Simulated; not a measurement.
# MgCd3F8: the cell at several levels of theory, part 2 of 3

The system is MgCd3F8, fluorite host, a generated structure that needn't be the ground state.

Plane waves. Earlier steps stand in the parts before.

## (3) Relaxation with r2SCAN

The cell of step 2 is the starting point.

input.yaml reads:

```yaml
crystal:
  lattice:
    - [3.7547568294, -5.382158664, 0.0]
    - [3.7547568294, 5.382158664, 0.0]
    - [0.0, 0.0, 3.8390732505]
  atoms:
    - { symbol: Cd, position: [0.0, 0.5, 0.0] }
    - { symbol: F, position: [0.3546522157, 0.1142946742, 0.5] }
    - { symbol: F, position: [0.1142946742, 0.3546522157, 0.5] }
    - { symbol: Cd, position: [0.5, 0.5, 0.5] }
    - { symbol: F, position: [0.8835170159, 0.1164829841, 0.0] }
    - { symbol: F, position: [0.6247910232, 0.3752089768, 0.0] }
    - { symbol: Mg, position: [0.0, 0.0, 0.5] }
    - { symbol: F, position: [0.3752089768, 0.6247910232, 0.0] }
    - { symbol: F, position: [0.1164829841, 0.8835170159, 0.0] }
    - { symbol: Cd, position: [0.5, 0.0, 0.0] }
    - { symbol: F, position: [0.8857053258, 0.6453477843, 0.5] }
    - { symbol: F, position: [0.6453477843, 0.8857053258, 0.5] }
kpoints:
  mp_grid: { grid: [4, 4, 6] }
hamiltonian:
  xc: r2scan
scf:
  occupations: { method: fermi_dirac, width: 0.02 }
relax:
  f_tol: 0.005
  cell: {}
```

Output:

```text
Engine: dft, x86_64-unknown-linux-gnu
Pseudopotentials: kind: paw
Pseudopotential: Cd, paw, valence charge 20, recommended cutoff 500 eV (meta_gga), Cd.paw
Pseudopotential: F, paw, valence charge 7, recommended cutoff 500 eV (meta_gga), F.paw
Pseudopotential: Mg, paw, valence charge 10, recommended cutoff 500 eV (meta_gga), Mg.paw
Functional definition: r2SCAN
  parameter k0 = 0.174
  parameter k1 = 0.065
  parameter a1 = 4.9479
  exchange = r2scan_x(k0 = k0, k1 = k1, a1 = a1)
  correlation = r2scan_c
Crystal: 12 atoms, lattice volume = 155.165 Å³
Basis set: ecut = 500 eV, 3919 PW (Γ), exchange–correlation on 192×192×120 points (64 copies of the dense FFT grid, shifted against one another)
Bands: 76, of which v1, the nominal top of the filled ones, is band 63 counted from 1 (62 counted from 0)
Symmetry: 8 space group operations
Space group: Cmmm (ITA 65), of the structure as read, at distance tolerance 5.4e-5 Å
k-points: 28 of 96
Non-local potential: Cd, projectors of the file, l = 0: 3, l = 1: 2, l = 2: 2, l = 3: 1
Non-local potential: F, projectors of the file, l = 0: 2, l = 1: 2, l = 2: 1
Non-local potential: Mg, projectors of the file, l = 0: 3, l = 1: 2, l = 2: 1
PAW form: soft (Blöchl's): semilocal exchange-correlation on the pseudo side does not see the compensation charge
PAW frozen core: Cd, regenerated for the run's functional (the file was generated under x = pbe(κ = 0.804, μ = 0.2195149727645171), c = pbe(β = 0.06672455060314922))
PAW frozen core: F, regenerated for the run's functional (the file was generated under x = pbe(κ = 0.804, μ = 0.2195149727645171), c = pbe(β = 0.06672455060314922))
PAW frozen core: Mg, regenerated for the run's functional (the file was generated under x = pbe(κ = 0.804, μ = 0.2195149727645171), c = pbe(β = 0.06672455060314922))
PAW one-centre angular grid: Cd, 590 points (default); XC on 160 Gauss nodes
PAW one-centre angular grid: F, 302 points (default); XC on 160 Gauss nodes
PAW one-centre angular grid: Mg, 302 points (default); XC on 224 Gauss nodes
Initial density: superposition of atomic densities (neutral atoms: chi_scale 0, normalization atom), corrected by the library's trained network
Initial wavefunctions: pseudopotential atomic-orbital guess
Functional: x = r2scan, c = r2scan; τ floored in thin density (d = 2e-4 eV/Å³)
SCF iter   1: F=—  HF=-33218.768795 eV  |F-HF|=—  |Δ(HF+E_count)|=         —  Δρ=1.06e-2  dr2=1.36e-1  dr2_τ=2.81e-1  ethr=1.77e-3  ⟨swp⟩=6.1  Hψ=7476  notcnv=0  defer=9
preconditioner: auto → Resta (q_TF=auto, 2.635 Å⁻¹)  ε∞=3.8  [insulator: Δε(μ)=3.949 eV  Ē_g=17.326 eV  σ=0.020 eV  W_gap=1.00  n_scr=56 (ndim 8)  ℏωp=28.9 eV  f_vac=0.132  D(μ)=0.00/eV (n_scr^D=0)  ε∞_Penn≈3.8]
SCF iter   2: F=—  HF=-33218.900348 eV  |F-HF|=—  |Δ(HF+E_count)|=   1.32e-1  Δρ=4.93e-3  dr2=1.75e-2  dr2_τ=4.48e-3  ethr=1.08e-4  ⟨swp⟩=3.0  Hψ=4078  notcnv=0  defer=168
SCF iter   3: F=—  HF=-33218.902259 eV  |F-HF|=—  |Δ(HF+E_count)|=   1.91e-3  Δρ=1.85e-3  dr2=3.25e-3  dr2_τ=5.29e-4  ethr=1.39e-5  ⟨swp⟩=2.0  Hψ=2157  notcnv=0  defer=84
automatic band count: iteration 3 solves 73 bands in place of 76: the levels show a gap, and the empty bands left out lie too high to hold charge; the band table lists the bands solved (type scf.n_extra_bands for more)
SCF iter   4: F=—  HF=-33218.902916 eV  |F-HF|=—  |Δ(HF+E_count)|=   6.58e-4  Δρ=2.98e-4  dr2=6.95e-5  dr2_τ=1.49e-5  ethr=2.58e-6  ⟨swp⟩=2.5  Hψ=3260  notcnv=0  defer=84
SCF iter   5: F=—  HF=-33218.903100 eV  |F-HF|=—  |Δ(HF+E_count)|=   1.84e-4  Δρ=9.48e-5  dr2=8.26e-6  dr2_τ=1.49e-6  ethr=5.51e-8  ⟨swp⟩=2.0  Hψ=3289  notcnv=0  defer=84
SCF iter   6: F=—  HF=-33218.903106 eV  |F-HF|=—  |Δ(HF+E_count)|=   5.98e-6  Δρ=5.48e-5  dr2=2.87e-6  dr2_τ=2.99e-7  ethr=6.55e-9  ⟨swp⟩=2.0  Hψ=3276  notcnv=0  defer=84
SCF iter   7: F=-33218.903106 eV  HF=-33218.903106 eV  |F-HF|=9.20e-8  |Δ(HF+E_count)|=   4.20e-7  Δρ=8.40e-6  dr2=6.83e-8  dr2_τ=1.35e-8  ethr=7.94e-11  ⟨swp⟩=3.0  Hψ=8472  notcnv=0
SCF 1 converged in 7 iterations: F = -33218.903106 eV  dr2 = 6.83e-8
relax step   1: F+E_penalty+E_count = -33218.90310569 eV  Δ(F+E_penalty+E_count) = +0.000e0 eV  max|allowed force component| = 8.745e-2 eV/Å  Δτ_max = 0.0000 Å  P = -5.056 GPa  Ω = 155.165 Å³  (7 SCF iters, dr2 threshold 1.00e-7 eV, accepted)
Crystal: 12 atoms, lattice volume = 148.126 Å³
Basis set: ecut = 500 eV, 3787 PW (Γ), exchange–correlation on 192×192×120 points (64 copies of the dense FFT grid, shifted against one another)
Initial density: handed on by an earlier stage of this run
Initial wavefunctions: those handed on with the density
iter 1 solved again at ethr=5.79e-5 eV; its pass at ethr=3.10e-3 eV (dr2=7.29e-2 eV) is discarded
SCF iter   1: F=—  HF=-33218.881061 eV  |F-HF|=—  |Δ(HF+E_count)|=         —  Δρ=5.95e-3  dr2=7.23e-2  dr2_τ=3.82e-1  ethr=5.79e-5  ⟨swp⟩=2.3  Hψ=8621  notcnv=0
automatic band count: iteration 1 solves 73 bands in place of 76: the levels show a gap, and the empty bands left out lie too high to hold charge; the band table lists the bands solved (type scf.n_extra_bands for more)
preconditioner: auto → Resta (q_TF=auto, 2.656 Å⁻¹)  ε∞=4.1  [insulator: Δε(μ)=3.950 eV  Ē_g=16.702 eV  σ=0.020 eV  W_gap=1.00  n_scr=48 (ndim 8)  ℏωp=29.6 eV  f_vac=0.122  D(μ)=0.00/eV (n_scr^D=0)  ε∞_Penn≈4.1]
SCF iter   2: F=—  HF=-33219.032267 eV  |F-HF|=—  |Δ(HF+E_count)|=   1.51e-1  Δρ=3.20e-3  dr2=1.60e-2  dr2_τ=1.01e-3  ethr=5.74e-5  ⟨swp⟩=3.0  Hψ=3898  notcnv=0
SCF iter   3: F=—  HF=-33219.026565 eV  |F-HF|=—  |Δ(HF+E_count)|=   5.70e-3  Δρ=1.47e-3  dr2=2.88e-3  dr2_τ=2.48e-4  ethr=1.27e-5  ⟨swp⟩=2.0  Hψ=3639  notcnv=0  defer=84
SCF iter   4: F=—  HF=-33219.027132 eV  |F-HF|=—  |Δ(HF+E_count)|=   5.67e-4  Δρ=4.65e-4  dr2=3.49e-4  dr2_τ=3.68e-5  ethr=2.28e-6  ⟨swp⟩=2.3  Hψ=2816  notcnv=0  defer=84
SCF iter   5: F=—  HF=-33219.027972 eV  |F-HF|=—  |Δ(HF+E_count)|=   8.40e-4  Δρ=1.20e-4  dr2=2.00e-5  dr2_τ=1.71e-6  ethr=2.77e-7  ⟨swp⟩=2.4  Hψ=3759  notcnv=0  defer=84
SCF iter   6: F=—  HF=-33219.027987 eV  |F-HF|=—  |Δ(HF+E_count)|=   1.52e-5  Δρ=5.86e-5  dr2=3.52e-6  dr2_τ=2.96e-7  ethr=1.58e-8  ⟨swp⟩=2.0  Hψ=3163  notcnv=0  defer=84
SCF iter   7: F=-33219.027987 eV  HF=-33219.027988 eV  |F-HF|=1.68e-7  |Δ(HF+E_count)|=   4.93e-7  Δρ=2.70e-5  dr2=7.06e-7  dr2_τ=7.07e-8  ethr=9.52e-10  ⟨swp⟩=4.0  Hψ=6913  notcnv=0
SCF 2 converged in 7 iterations: F = -33219.027987 eV  dr2 = 7.06e-7
relax step   2: F+E_penalty+E_count = -33219.02798734 eV  Δ(F+E_penalty+E_count) = -1.249e-1 eV  max|allowed force component| = 1.634e-1 eV/Å  Δτ_max = 0.0187 Å  P = -0.231 GPa  Ω = 148.126 Å³  energy of the carried Pulay correction = +6.899e-3 eV  (7 SCF iters, dr2 threshold 1.20e-6 eV, accepted)
Crystal: 12 atoms, lattice volume = 147.640 Å³
Basis set: ecut = 500 eV, 3763 PW (Γ), exchange–correlation on 192×192×120 points (64 copies of the dense FFT grid, shifted against one another)
iter 1 solved again at ethr=2.51e-6 eV; its pass at ethr=3.10e-3 eV (dr2=3.16e-3 eV) is discarded
SCF iter   1: F=—  HF=-33219.023077 eV  |F-HF|=—  |Δ(HF+E_count)|=         —  Δρ=2.09e-3  dr2=3.00e-3  dr2_τ=8.16e-2  ethr=2.51e-6  ⟨swp⟩=2.8  Hψ=8144  notcnv=0
automatic band count: iteration 1 solves 73 bands in place of 76: the levels show a gap, and the empty bands left out lie too high to hold charge; the band table lists the bands solved (type scf.n_extra_bands for more)
preconditioner: auto → Resta (q_TF=auto, 2.657 Å⁻¹)  ε∞=4.2  [insulator: Δε(μ)=3.995 eV  Ē_g=16.655 eV  σ=0.020 eV  W_gap=1.00  n_scr=48 (ndim 8)  ℏωp=29.6 eV  f_vac=0.127  D(μ)=0.00/eV (n_scr^D=0)  ε∞_Penn≈4.2]
SCF iter   2: F=—  HF=-33219.034747 eV  |F-HF|=—  |Δ(HF+E_count)|=   1.17e-2  Δρ=8.33e-4  dr2=4.63e-4  dr2_τ=8.87e-5  ethr=2.38e-6  ⟨swp⟩=2.1  Hψ=3727  notcnv=0
SCF iter   3: F=—  HF=-33219.035422 eV  |F-HF|=—  |Δ(HF+E_count)|=   6.75e-4  Δρ=3.22e-4  dr2=8.23e-5  dr2_τ=1.40e-5  ethr=3.67e-7  ⟨swp⟩=2.0  Hψ=3351  notcnv=0
SCF iter   4: F=—  HF=-33219.035416 eV  |F-HF|=—  |Δ(HF+E_count)|=   6.51e-6  Δρ=1.04e-4  dr2=1.18e-5  dr2_τ=9.21e-7  ethr=6.53e-8  ⟨swp⟩=2.0  Hψ=3189  notcnv=0
SCF iter   5: F=-33219.035416 eV  HF=-33219.035416 eV  |F-HF|=2.97e-7  |Δ(HF+E_count)|=   2.79e-7  Δρ=2.96e-5  dr2=1.17e-6  dr2_τ=9.84e-8  ethr=9.52e-10  ⟨swp⟩=3.0  Hψ=7722  notcnv=0
SCF 3 converged in 5 iterations: F = -33219.035416 eV  dr2 = 1.17e-6
relax step   3: F+E_penalty+E_count = -33219.03541551 eV  Δ(F+E_penalty+E_count) = -7.428e-3 eV  max|allowed force component| = 1.967e-2 eV/Å  Δτ_max = 0.0160 Å  P = -0.003 GPa  Ω = 147.640 Å³  energy of the carried Pulay correction = +7.392e-3 eV  (5 SCF iters, dr2 threshold 1.20e-6 eV, accepted)
[... 11 lines left out ...]
relax step   4: F+E_penalty+E_count = -33219.03563125 eV  Δ(F+E_penalty+E_count) = -2.157e-4 eV  max|allowed force component| = 8.973e-3 eV/Å  Δτ_max = 0.0028 Å  P = -0.000 GPa  Ω = 147.626 Å³  energy of the carried Pulay correction = +7.407e-3 eV  (6 SCF iters, dr2 threshold 2.42e-8 eV, accepted)
[... 10 lines left out ...]
relax step   5: F+E_penalty+E_count = -33219.03568572 eV  Δ(F+E_penalty+E_count) = -5.447e-5 eV  max|allowed force component| = 8.827e-4 eV/Å  Δτ_max = 0.0004 Å  P = +0.001 GPa  Ω = 147.619 Å³  energy of the carried Pulay correction = +7.414e-3 eV  (5 SCF iters, dr2 threshold 8.98e-9 eV, accepted)
Initial wavefunctions: pseudopotential atomic-orbital guess (no wavefunctions were taken with the density)
iter 1 solved again at ethr=1.32e-7 eV; its pass at ethr=3.10e-3 eV (dr2=1.67e-4 eV) is discarded
SCF iter   1: F=—  HF=-33219.025629 eV  |F-HF|=—  |Δ(HF+E_count)|=         —  Δρ=2.44e-4  dr2=9.02e-6  dr2_τ=4.27e-5  ethr=1.32e-7  ⟨swp⟩=3.0  Hψ=13362  notcnv=0
preconditioner: auto → Resta (q_TF=auto, 2.657 Å⁻¹)  ε∞=3.8  [insulator: Δε(μ)=3.995 eV  Ē_g=17.612 eV  σ=0.020 eV  W_gap=1.00  n_scr=48 (ndim 8)  ℏωp=29.6 eV  f_vac=0.127  D(μ)=0.00/eV (n_scr^D=0)  ε∞_Penn≈3.8]
SCF iter   2: F=—  HF=-33219.027602 eV  |F-HF|=—  |Δ(HF+E_count)|=   1.97e-3  Δρ=1.24e-4  dr2=2.56e-6  dr2_τ=4.17e-6  ethr=7.16e-9  ⟨swp⟩=2.6  Hψ=3398  notcnv=0
SCF iter   3: F=—  HF=-33219.027606 eV  |F-HF|=—  |Δ(HF+E_count)|=   4.38e-6  Δρ=2.59e-5  dr2=2.77e-7  dr2_τ=1.42e-7  ethr=2.03e-9  ⟨swp⟩=2.0  Hψ=3444  notcnv=0
SCF iter   4: F=—  HF=-33219.027606 eV  |F-HF|=—  |Δ(HF+E_count)|=   2.61e-8  Δρ=2.65e-6  dr2=2.56e-9  dr2_τ=2.46e-9  ethr=2.20e-10  ⟨swp⟩=2.0  Hψ=3444  notcnv=0
SCF iter   5: F=—  HF=-33219.027606 eV  |F-HF|=—  |Δ(HF+E_count)|=   2.74e-9  Δρ=6.31e-7  dr2=1.99e-10  dr2_τ=8.42e-11  ethr=2.03e-12  ⟨swp⟩=2.0  Hψ=3444  notcnv=0
SCF iter   6: F=-33219.027606 eV  HF=-33219.027606 eV  |F-HF|=4.37e-11  |Δ(HF+E_count)|=  3.06e-10  Δρ=2.86e-7  dr2=7.16e-11  dr2_τ=7.60e-12  ethr=1.00e-12  ⟨swp⟩=4.0  Hψ=7056  notcnv=0
SCF 6 converged in 6 iterations: F = -33219.027606 eV  dr2 = 7.16e-11
relax step   6: F+E_penalty+E_count = -33219.02760602 eV  Δ(F+E_penalty+E_count) = +8.080e-3 eV  max|allowed force component| = 8.458e-4 eV/Å  Δτ_max = 0.0000 Å  P = +0.028 GPa  Ω = 147.619 Å³  stress off target by 3.32e-2 GPa  SCF on the basis re-selected at this cell (its energy is not comparable with the rows above)  (6 SCF iters)
basis re-selected at this cell: Δ(F+E_penalty+E_count) = +8.080e-3 eV, ΔP = +0.027 GPa vs the last step (what re-selecting the basis moved, of the pressure what is left beyond the Pulay correction that the steps carried, after the strain that the cell walked since its last selection, with what the two solves' SCF thresholds leave and, on support functions, any second-order correction that the steps lacked; it is no measure of the basis error at this ecutwfc). This SCF's stress stands 3.32e-2 GPa from its target on what of the cell is left free (relax.cell.stress_tol is 5.00e-2 GPa) and its largest allowed force component is 8.46e-4 eV/Å (relax.f_tol is 5.00e-3 eV/Å): within both
SCF converged after 6 iterations
Free energy (F): -33219.027606 eV
Harris-Foulkes:  -33219.027606 eV  (|F-HF|=4.37e-11)
Internal energy: -33219.027606 eV  (E = F + TS)
E sigma→0 (E₀):  -33219.027606 eV
Fermi energy:    7.676631 eV
--- Per-component energies (eV) ---
  E_band       = -1974.874128
  E_kinetic    = 3264.308935
  E_local      = -15337.814699  (includes V_loc(G=0)·N_el)
  E_nonlocal   = 793.552969
  E_hartree    = 6595.371295
  E_xc         = -1166.063582
  E_vxc        = -1703.672424  (∫ρ·V_xc dr)
  E_paw        = -14251.413929  (= ΣΔE_a)
  E_vpaw       = -2302.619417  (= ΣTr[D̂ρ^β])
  E_aug_tail   = 0.008350  (compensation charges beyond the density's cutoff)
  E_vtau       = 120.619506  (kinetic-family band-sum trace: ∫τ·v_τ [+ j·A + Jᵃ·Aᵃ] dr)
  E_ewald      = -13115.005293
  E_core_change = -1.971652  (= ΣΔE_core)
  E_smearing   = -0.000000  (= −TS)
  E_closure    = 0.000000  (closes the sum)
  Σ components = -33219.027606   (vs F -33219.027606, Δ=0.00e0)
--- Forces (eV/Å), atoms counted from 1 ---
  atom   1  Cd     0.00000000     0.00000000     0.00000000
  atom   2  F      0.00069808    -0.00047149     0.00000000
  atom   3  F      0.00069808     0.00047149     0.00000000
  atom   4  Cd     0.00000000     0.00000000     0.00000000
  atom   5  F      0.00000000    -0.00084579     0.00000000
  atom   6  F      0.00000000    -0.00070785     0.00000000
  atom   7  Mg     0.00000000     0.00000000     0.00000000
  atom   8  F      0.00000000     0.00070785     0.00000000
  atom   9  F      0.00000000     0.00084579     0.00000000
  atom  10  Cd     0.00000000     0.00000000     0.00000000
  atom  11  F     -0.00069808    -0.00047149     0.00000000
  atom  12  F     -0.00069808     0.00047149     0.00000000
  max |Σ_I F_I| component: 6.51e-19 eV/Å
--- Stress (GPa, compression-positive) ---
        0.033223       0.000000       0.000000
        0.000000       0.028922       0.000000
        0.000000       0.000000       0.022629
  P = ⅓ Tr σ = 0.0283 GPa (0.283 kbar)
--- Band table (eV; the first three rows and the last of 28) ---
  k-point 0: bands = ["-95.6764", "-95.4663", "-95.4662", "-69.0882", "-55.8969", "-55.8824", "-55.8699", "-55.6863", "-55.6848", "-55.6829", "-55.6828", "-55.6522", "-55.6515", "-34.1939", "-34.1892", "-34.1863", "-16.7644", "-16.3866", "-16.2475", "-16.0125", "-15.9686", "-15.9092", "-15.5624", "-15.2011", "-0.3590", "-0.3487", "-0.2335", "0.0500", "0.1883", "0.3803", "0.3961", "0.5732", "0.8065", "0.9165", "0.9517", "0.9932", "1.0819", "1.1374", "1.2205", "2.1410", "2.2745", "2.2771", "2.6769", "2.7716", "3.0659", "3.0756", "3.3566", "3.4024", "3.4911", "3.6380", "4.1106", "4.3089", "4.3098", "4.5054", "4.5297", "4.6815", "4.7681", "4.7887", "4.8834", "4.9949", "5.1199", "5.3796", "5.4596", "9.6725", "13.6834", "13.9874", "14.9933", "15.8126", "16.7112", "17.0365", "17.7653", "19.2472", "19.5601", "19.6993", "20.8724", "21.1863"]
  k-point 1: bands = ["-95.6764", "-95.4663", "-95.4662", "-69.0882", "-55.8969", "-55.8828", "-55.8698", "-55.6863", "-55.6848", "-55.6832", "-55.6831", "-55.6522", "-55.6515", "-34.1937", "-34.1902", "-34.1862", "-16.7169", "-16.3776", "-16.2334", "-16.0154", "-15.9547", "-15.8911", "-15.5958", "-15.2438", "-0.2622", "-0.1951", "-0.1610", "0.1566", "0.2289", "0.4636", "0.4801", "0.5538", "0.7618", "0.8612", "0.9166", "0.9351", "1.0012", "1.0635", "1.1190", "1.9220", "2.3323", "2.3638", "2.4877", "2.6358", "3.0789", "3.1028", "3.2962", "3.3682", "3.5604", "3.7471", "4.0636", "4.0860", "4.2763", "4.4454", "4.5702", "4.6398", "4.6828", "4.7927", "5.0028", "5.0195", "5.0540", "5.2173", "5.4589", "10.2824", "13.8569", "14.1063", "15.3366", "16.1222", "16.9436", "17.1854", "17.6037", "18.5969", "19.7396", "19.9750", "20.1999", "20.5546"]
  k-point 2: bands = ["-95.6764", "-95.4663", "-95.4662", "-69.0882", "-55.8968", "-55.8836", "-55.8698", "-55.6863", "-55.6848", "-55.6840", "-55.6839", "-55.6521", "-55.6514", "-34.1933", "-34.1923", "-34.1861", "-16.6109", "-16.3606", "-16.2044", "-16.0212", "-15.9268", "-15.8418", "-15.6743", "-15.3414", "-0.0606", "0.0243", "0.1385", "0.2470", "0.3037", "0.5557", "0.5925", "0.6230", "0.7049", "0.8157", "0.8703", "0.8763", "0.8886", "0.9803", "0.9919", "1.6843", "2.0655", "2.0880", "2.6056", "2.8902", "2.9385", "2.9833", "3.1085", "3.3998", "3.6037", "3.6522", "3.8511", "3.9365", "3.9376", "4.1145", "4.2110", "4.5886", "4.9182", "4.9827", "5.0339", "5.0534", "5.0609", "5.1700", "5.5680", "11.6721", "14.1403", "14.2964", "16.2027", "16.2387", "16.9216", "17.3374", "18.0250", "18.3505", "18.6994", "19.3934", "19.8296", "20.1247"]
  k-point 27: bands = ["-95.6764", "-95.4663", "-95.4662", "-69.0882", "-55.8967", "-55.8840", "-55.8698", "-55.6862", "-55.6847", "-55.6844", "-55.6843", "-55.6521", "-55.6514", "-34.1934", "-34.1931", "-34.1861", "-16.4990", "-16.4043", "-16.1250", "-16.0864", "-15.9167", "-15.8055", "-15.6899", "-15.4367", "-0.1656", "-0.0892", "0.0783", "0.2398", "0.2999", "0.3232", "0.8237", "0.8521", "0.8766", "0.9489", "1.0632", "1.0906", "1.1224", "1.1296", "1.2291", "2.1097", "2.1882", "2.2129", "2.2417", "2.3240", "2.3592", "2.7374", "2.8476", "3.1361", "3.1408", "3.4905", "3.4975", "3.5040", "3.6570", "4.3985", "4.4601", "4.8876", "4.9430", "5.1092", "5.1477", "5.1548", "5.2891", "5.4294", "5.5226", "13.5861", "13.7860", "14.4331", "15.0851", "15.4516", "16.3982", "16.8733", "17.4786", "17.9308", "17.9630", "20.8029", "20.8927", "21.1794"]
--- Relaxed structure (5 steps of the walk, 5 accepted, 1 SCFs on fresh bases) ---
  F+E_penalty+E_count = -33219.02760602 eV   max|allowed force component| = 8.458e-4 eV/Å   (the final SCF, on the basis selected at the relaxed cell)
  cell:  # Å, volume = 147.6189 Å³
    - [3.6999074228363362, -5.294712672625977, 0.0]
    - [3.6999074228363362, 5.294712672625977, 0.0]
    - [0.0, 0.0, 3.7677204264727355]
  atoms:
    - { symbol: Cd, position: [2.7755575615628914e-17, 0.5, 0.0] }
    - { symbol: F, position: [0.35523624235295764, 0.11458455039681677, 0.49999999999999994] }
    - { symbol: F, position: [0.11458455039681677, 0.35523624235295764, 0.49999999999999994] }
    - { symbol: Cd, position: [0.5, 0.5, 0.49999999999999994] }
    - { symbol: F, position: [0.8836209777115239, 0.11637902228847607, 0.0] }
    - { symbol: F, position: [0.6248074595747073, 0.3751925404252927, 0.0] }
    - { symbol: Mg, position: [3.425820699879826e-20, -7.275878006729023e-20, 0.49999999999999994] }
    - { symbol: F, position: [0.3751925404252927, 0.6248074595747073, 0.0] }
    - { symbol: F, position: [0.11637902228847607, 0.8836209777115239, 0.0] }
    - { symbol: Cd, position: [0.5, 2.7755575615628914e-17, 0.0] }
    - { symbol: F, position: [0.8854154496031833, 0.6447637576470423, 0.49999999999999994] }
    - { symbol: F, position: [0.6447637576470423, 0.8854154496031833, 0.49999999999999994] }
```

It took 10 s on 1 × NVIDIA H100 80GB HBM3 with 2 threads of AMD EPYC 7R13 (Zen 3), shared host; peak host memory 1.3 GiB.

The path of the relaxation:

| step | energy change (meV/atom) | largest force (eV/Å) | pressure (GPa) | volume (Å³/atom) |
| --- | --- | --- | --- | --- |
| 1 | 0.0 | 0.0875 | -5.06 | 12.930 |
| 2 | -10.4 | 0.1634 | -0.23 | 12.344 |
| 3 | -11.0 | 0.0197 | 0.00 | 12.303 |
| 4 | -11.0 | 0.0090 | 0.00 | 12.302 |
| 5 | -11.0 | 0.0009 | 0.00 | 12.302 |
| 6 | -10.4 | 0.0008 | 0.03 | 12.302 |

Step 6 solves the same cell on a plane-wave basis chosen anew, so the energy can jump there without a move.

The table lists every geometry solved, with passes on a fresh basis, whose energies don't compare exactly with the rows above.

```
                       before   after   change
                a (Å)   7.510   7.400  -1.46 %
                b (Å)  10.764  10.589  -1.62 %
                c (Å)   3.839   3.768  -1.86 %
     volume (Å³/atom)  12.930  12.302  -4.86 %
shortest distance (Å)   2.185   2.155  -1.36 %
          space group    Cmmm    Cmmm     same
```

[end of part 2 of 3]
